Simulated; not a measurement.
# Ra2BrN (Ba2BrN-type): response to moved atoms and strain

How does Ra2BrN (Ba2BrN-type) push back when it is distorted? Each run changes the relaxed cell in one way. The start comes from a prototype table, not from a measured structure.

Computed with an electronic-structure code (DFT PBE, scalar-relativistic, plane waves, PAW, unless a step's input says otherwise).

## Step 1: Starting point

Symmetry: R-3m, No. 166, trigonal system. Conventional cell: a = 4.282 Å, b = 4.282 Å, c = 24.722 Å, α = 90.00°, β = 90.00°, γ = 120.00°. Ra (site symmetry 3m) is surrounded by 3 N at 2.91 Å and 3 Br at 3.58 Å. Around Br (site symmetry -3m) lie 6 Ra at 3.58 Å. N (site symmetry -3m) is surrounded by 6 Ra at 2.91 Å.

Coordinates:

```cif
data_structure
_symmetry_space_group_name_H-M 'P 1'
_symmetry_Int_Tables_number 1
_cell_length_a 8.6034
_cell_length_b 8.6034
_cell_length_c 8.6034
_cell_angle_alpha 28.818
_cell_angle_beta 28.818
_cell_angle_gamma 28.818
_cell_volume 130.84
loop_
_atom_site_label
_atom_site_type_symbol
_atom_site_fract_x
_atom_site_fract_y
_atom_site_fract_z
_atom_site_occupancy
Ra1 Ra 0.22850 0.22850 0.22850 1
Ra2 Ra 0.77150 0.77150 0.77150 1
Br1 Br 0.00000 0.00000 0.00000 1
N1 N 0.50000 0.50000 0.50000 1
```

An earlier run at PBE left this cell at 32.710 Å³/atom and 0.01 GPa (10×10×10 mesh).

The changes: atom 1 (Ra) moved 0.02 Å along x; atom 4 (N) moved 0.12 Å along x; strain e1 = -0.02, atoms carried along; strain e4 = -0.02, atoms carried along.

## Step 2: Atom 1 (Ra) moved 0.02 Å along x

Contents of input.yaml:

```yaml
crystal:
  lattice:
    - [2.1408923298, 1.2360447629, 8.2406127348]
    - [-2.1408923298, 1.2360447629, 8.2406127348]
    - [0.0, -2.4720895258, 8.2406127348]
  atoms:
    - { symbol: Ra, position: [0.2331749344, 0.2238330354, 0.2285039849] }
    - { symbol: Ra, position: [0.7714960151, 0.7714960151, 0.7714960151] }
    - { symbol: Br, position: [0.0, 0.0, 0.0] }
    - { symbol: "N", position: [0.5, 0.5, 0.5] }
basis:
  ecutwfc: 600
  ecutrho_ratio: 5
kpoints:
  mp_grid: { grid: [10, 10, 10] }
hamiltonian:
  xc: pbe
scf:
  occupations: { method: gaussian, width: 0.05 }
output:
  forces: true
  stress: true
  eigenvalues: true
```

The program printed, shortened:

```text
Warning: RAYON_NUM_THREADS=2 ignored (pool sized by the plan → 2); use --threads N
[...]
Pseudopotentials: kind: paw
Pseudopotential: Ra, paw, valence charge 20, recommended cutoff 540 eV (normal), Ra.paw
Pseudopotential: Br, paw, valence charge 7, recommended cutoff 420 eV (normal), Br.paw
Pseudopotential: N, paw, valence charge 5, recommended cutoff 420 eV (normal), N.paw
Functional definition: PBE
[...]
Crystal: 4 atoms, lattice volume = 130.840 Å³
Basis set: ecut = 600 eV, 4383 PW (Γ), FFT grids on a1−a3, a2−a3, a3, exchange–correlation on 80×80×160 points (8 copies of the dense FFT grid, shifted against one another)
Bands: 32, of which v1, the nominal top of the filled ones, is band 26 counted from 1 (25 counted from 0)
Symmetry: 1 space group operations
Space group: P1 (ITA 1), of the structure as read, at distance tolerance 5.1e-5 Å
k-points: 504 of 1000 (time reversal used)
[...]
SCF iter   1: F=—  HF=-33892.814800 eV  |F-HF|=—  |Δ(HF+E_count)|=         —  Δρ=7.03e-2  dr2=4.14e1  ethr=3.10e-3  ⟨swp⟩=10.3  Hψ=89734  notcnv=0
[...]
SCF iter  12: F=-33887.672074 eV  HF=-33887.672074 eV  |F-HF|=1.26e-8  |Δ(HF+E_count)|=   3.89e-7  Δρ=4.02e-6  dr2=3.15e-8  ethr=1.92e-10  ⟨swp⟩=14.6  Hψ=107161  notcnv=0
[...]
SCF converged after 12 iterations
Free energy (F): -33887.672074 eV
[...]
E sigma→0 (E₀):  -33887.672074 eV
Fermi energy:    9.557261 eV
[...]
--- Forces (eV/Å), atoms counted from 1 ---
  atom   1  Ra    -0.02260849     0.00019679     0.00305610
  atom   2  Ra     0.01395968     0.00011957    -0.00251502
  atom   3  Br     0.00432196     0.00015923     0.00017328
  atom   4  N      0.00432950    -0.00047544    -0.00071373
[...]
--- Stress (GPa, compression-positive) ---
       -0.009954       0.038022      -0.047422
        0.038022      -0.010500       0.001003
       -0.047422       0.001003       0.062852
  P = ⅓ Tr σ = 0.0141 GPa (0.141 kbar)
--- Band table (eV; the first three rows and the last of 504) ---
[...]
```

It took 1.9 min on 2 threads of an x86-64 CPU, shared host; peak memory 2.2 GiB.

Result: volume 32.710 Å³/atom, pressure 0.01 GPa, gap on the mesh 0.64 eV.

Forces on the atoms, as numbers:

| atom | x (eV/Å) | y (eV/Å) | z (eV/Å) |
| --- | --- | --- | --- |
| Ra1 | -0.023 | 0.000 | 0.003 |
| Ra2 | 0.014 | 0.000 | -0.003 |
| Br3 | 0.004 | 0.000 | 0.000 |
| N4 | 0.004 | 0.000 | -0.001 |

## Step 3: Atom 4 (N) moved 0.12 Å along x

Edit input.yaml of step 2 so:

```diff
@@ -6,6 +6,6 @@
   atoms:
-    - { symbol: Ra, position: [0.2331749344, 0.2238330354, 0.2285039849] }
+    - { symbol: Ra, position: [0.2285039849, 0.2285039849, 0.2285039849] }
     - { symbol: Ra, position: [0.7714960151, 0.7714960151, 0.7714960151] }
     - { symbol: Br, position: [0.0, 0.0, 0.0] }
-    - { symbol: "N", position: [0.5, 0.5, 0.5] }
+    - { symbol: "N", position: [0.5280256971, 0.4719743029, 0.5] }
 basis:
```

The program printed, shortened:

```text
Warning: RAYON_NUM_THREADS=2 ignored (pool sized by the plan → 2); use --threads N
[...]
[... 5 set-up lines as earlier in the session ...]
[...]
Crystal: 4 atoms, lattice volume = 130.840 Å³
Basis set: ecut = 600 eV, 4383 PW (Γ), FFT grids on a1−a3, a2−a3, a3, exchange–correlation on 80×80×160 points (8 copies of the dense FFT grid, shifted against one another)
Bands: 32, of which v1, the nominal top of the filled ones, is band 26 counted from 1 (25 counted from 0)
Symmetry: 2 space group operations
Space group: C2 (ITA 5), of the structure as read, at distance tolerance 5.1e-5 Å
k-points: 282 of 1000 (time reversal used)
[...]
SCF iter   1: F=—  HF=-33892.809512 eV  |F-HF|=—  |Δ(HF+E_count)|=         —  Δρ=7.03e-2  dr2=4.13e1  ethr=3.10e-3  ⟨swp⟩=10.4  Hψ=50520  notcnv=0
[...]
SCF iter  12: F=-33887.666281 eV  HF=-33887.666281 eV  |F-HF|=1.39e-8  |Δ(HF+E_count)|=   3.76e-7  Δρ=4.00e-6  dr2=2.99e-8  ethr=1.92e-10  ⟨swp⟩=14.5  Hψ=59758  notcnv=0
[...]
SCF converged after 12 iterations
Free energy (F): -33887.666281 eV
[...]
E sigma→0 (E₀):  -33887.666281 eV
Fermi energy:    9.551395 eV
[...]
--- Forces (eV/Å), atoms counted from 1 ---
  atom   1  Ra     0.03041048     0.01734096     0.02700291
  atom   2  Ra     0.03041048    -0.01734096    -0.02700291
  atom   3  Br     0.04376097     0.00000000     0.00000000
  atom   4  N     -0.10460030     0.00000000    -0.00000000
[...]
--- Stress (GPa, compression-positive) ---
        0.062637      -0.000000       0.000000
       -0.000000       0.029463       0.074853
        0.000000       0.074853       0.130338
  P = ⅓ Tr σ = 0.0741 GPa (0.741 kbar)
--- Band table (eV; the first three rows and the last of 282) ---
[...]
```

Run time: 63 s. Hardware: 2 threads of an x86-64 CPU, shared host; peak memory 1.7 GiB.

Result: volume 32.710 Å³/atom, pressure 0.07 GPa, gap on the mesh 0.65 eV.

Forces on the atoms, as numbers:

| atom | x (eV/Å) | y (eV/Å) | z (eV/Å) |
| --- | --- | --- | --- |
| Ra1 | 0.030 | 0.017 | 0.027 |
| Ra2 | 0.030 | -0.017 | -0.027 |
| Br3 | 0.044 | 0.000 | 0.000 |
| N4 | -0.105 | 0.000 | 0.000 |

## Step 4: Strain e1 = -0.02, atoms carried along

Edit input.yaml of step 3 so:

```diff
@@ -2,4 +2,4 @@
   lattice:
-    - [2.1408923298, 1.2360447629, 8.2406127348]
-    - [-2.1408923298, 1.2360447629, 8.2406127348]
+    - [2.0980744832, 1.2360447629, 8.2406127348]
+    - [-2.0980744832, 1.2360447629, 8.2406127348]
     - [0.0, -2.4720895258, 8.2406127348]
@@ -9,3 +9,3 @@
     - { symbol: Br, position: [0.0, 0.0, 0.0] }
-    - { symbol: "N", position: [0.5280256971, 0.4719743029, 0.5] }
+    - { symbol: "N", position: [0.5, 0.5, 0.5] }
 basis:
```

The program printed, shortened:

```text
Warning: RAYON_NUM_THREADS=2 ignored (pool sized by the plan → 2); use --threads N
[...]
[... 5 set-up lines as earlier in the session ...]
[...]
Crystal: 4 atoms, lattice volume = 128.223 Å³
Basis set: ecut = 600 eV, 4279 PW (Γ), FFT grids on a1−a2, a1−a3, a1, exchange–correlation on 80×80×160 points (8 copies of the dense FFT grid, shifted against one another)
Bands: 32, of which v1, the nominal top of the filled ones, is band 26 counted from 1 (25 counted from 0)
Symmetry: 4 space group operations
Space group: C2/m (ITA 12), of the structure as read, at distance tolerance 5.0e-5 Å
k-points: 282 of 1000
[...]
SCF iter   1: F=—  HF=-33893.030841 eV  |F-HF|=—  |Δ(HF+E_count)|=         —  Δρ=7.40e-2  dr2=4.60e1  ethr=3.10e-3  ⟨swp⟩=10.5  Hψ=50485  notcnv=0
[...]
SCF iter  13: F=-33887.663141 eV  HF=-33887.663141 eV  |F-HF|=4.89e-8  |Δ(HF+E_count)|=   3.65e-7  Δρ=4.17e-6  dr2=3.59e-8  ethr=1.92e-10  ⟨swp⟩=14.3  Hψ=54036  notcnv=0
[...]
SCF converged after 13 iterations
Free energy (F): -33887.663141 eV
[...]
E sigma→0 (E₀):  -33887.663141 eV
Fermi energy:    9.811557 eV
[...]
--- Forces (eV/Å), atoms counted from 1 ---
  atom   1  Ra    -0.00000000    -0.02933185     0.03944974
  atom   2  Ra     0.00000000     0.02933185    -0.03944974
  atom   3  Br     0.00000000    -0.00000000     0.00000000
  atom   4  N      0.00000000    -0.00000000     0.00000000
[...]
--- Stress (GPa, compression-positive) ---
        1.153240      -0.000000      -0.000000
       -0.000000       0.438639       0.052749
       -0.000000       0.052749       0.581012
  P = ⅓ Tr σ = 0.7243 GPa (7.243 kbar)
--- Band table (eV; the first three rows and the last of 282) ---
[...]
```

Wall time 46 s (2 threads of an x86-64 CPU, shared host); peak memory 1.6 GiB.

This gives: volume 32.056 Å³/atom, pressure 0.72 GPa, gap on the mesh 0.68 eV.

Forces on the atoms, as numbers:

| atom | x (eV/Å) | y (eV/Å) | z (eV/Å) |
| --- | --- | --- | --- |
| Ra1 | 0.000 | -0.029 | 0.039 |
| Ra2 | 0.000 | 0.029 | -0.039 |

## Step 5: Strain e4 = -0.02, atoms carried along

Edit input.yaml of step 4 so:

```diff
@@ -2,5 +2,5 @@
   lattice:
-    - [2.0980744832, 1.2360447629, 8.2406127348]
-    - [-2.0980744832, 1.2360447629, 8.2406127348]
-    - [0.0, -2.4720895258, 8.2406127348]
+    - [2.1408923298, 1.1536386356, 8.2282522872]
+    - [-2.1408923298, 1.1536386356, 8.2282522872]
+    - [0.0, -2.5544956532, 8.2653336301]
   atoms:
```

The program printed, shortened:

```text
Warning: RAYON_NUM_THREADS=2 ignored (pool sized by the plan → 2); use --threads N
[...]
[... 5 set-up lines as earlier in the session ...]
[...]
Crystal: 4 atoms, lattice volume = 130.827 Å³
Basis set: ecut = 600 eV, 4371 PW (Γ), FFT grids on a1−a2, a1−a3, a1, exchange–correlation on 80×80×160 points (8 copies of the dense FFT grid, shifted against one another)
Bands: 32, of which v1, the nominal top of the filled ones, is band 26 counted from 1 (25 counted from 0)
[... 1 set-up line as earlier in the session ...]
Space group: C2/m (ITA 12), of the structure as read, at distance tolerance 5.1e-5 Å
k-points: 282 of 1000
[...]
SCF iter   1: F=—  HF=-33892.811957 eV  |F-HF|=—  |Δ(HF+E_count)|=         —  Δρ=7.02e-2  dr2=4.12e1  ethr=3.10e-3  ⟨swp⟩=10.4  Hψ=50403  notcnv=0
[...]
SCF iter  12: F=-33887.668817 eV  HF=-33887.668817 eV  |F-HF|=1.46e-8  |Δ(HF+E_count)|=   3.76e-7  Δρ=3.80e-6  dr2=2.87e-8  ethr=1.92e-10  ⟨swp⟩=14.5  Hψ=59605  notcnv=0
[...]
SCF converged after 12 iterations
Free energy (F): -33887.668817 eV
[...]
E sigma→0 (E₀):  -33887.668817 eV
Fermi energy:    9.565857 eV
[...]
--- Forces (eV/Å), atoms counted from 1 ---
  atom   1  Ra     0.00000000     0.03942597     0.00316459
  atom   2  Ra    -0.00000000    -0.03942597    -0.00316459
  atom   3  Br     0.00000000     0.00000000    -0.00000000
  atom   4  N      0.00000000     0.00000000    -0.00000000
[...]
--- Stress (GPa, compression-positive) ---
        0.031995      -0.000000       0.000000
       -0.000000      -0.027699       0.422914
        0.000000       0.422914       0.088644
  P = ⅓ Tr σ = 0.0310 GPa (0.310 kbar)
--- Band table (eV; the first three rows and the last of 282) ---
[...]
```

Run time: 44 s. Hardware: 2 threads of an x86-64 CPU, shared host; peak memory 1.7 GiB.

This gives: volume 32.707 Å³/atom, pressure 0.03 GPa, gap on the mesh 0.62 eV.

Forces on the atoms, as numbers:

| atom | x (eV/Å) | y (eV/Å) | z (eV/Å) |
| --- | --- | --- | --- |
| Ra1 | 0.000 | 0.039 | 0.003 |
| Ra2 | 0.000 | -0.039 | -0.003 |

## Step 6: Results

| change | change of free energy (meV/atom) | largest force (eV/Å) | largest change of stress (GPa) |
| --- | --- | --- | --- |
| atom 1 (Ra) moved 0.02 Å along x | 0.06 | 0.023 | 0.05 |
| atom 4 (N) moved 0.12 Å along x | 1.50 | 0.105 | 0.07 |
| strain e1 = -0.02, atoms carried along | 2.29 | 0.049 | 1.16 |
| strain e4 = -0.02, atoms carried along | 0.87 | 0.040 | 0.42 |

Moving atom 1 by 0.02 Å meets a restoring force of 0.023 eV/Å along the move, a force constant of about 1.1 eV/Å². Moving atom 4 by 0.12 Å meets a restoring force of 0.105 eV/Å along the move, a force constant of about 0.9 eV/Å². The strain e1 = -0.02 changes that stress component by +1.16 GPa (compression positive), a ratio of 58 GPa; that is a secant over a finite strain with the atoms carried along, not the elastic constant. The strain e4 = -0.02 changes that stress component by +0.42 GPa (compression positive), a ratio of 21 GPa; that is a secant over a finite strain with the atoms carried along, not the elastic constant. Not one of these changes lowers the energy. For elements this heavy, spin–orbit coupling would shift levels and gaps; it isn't included here.
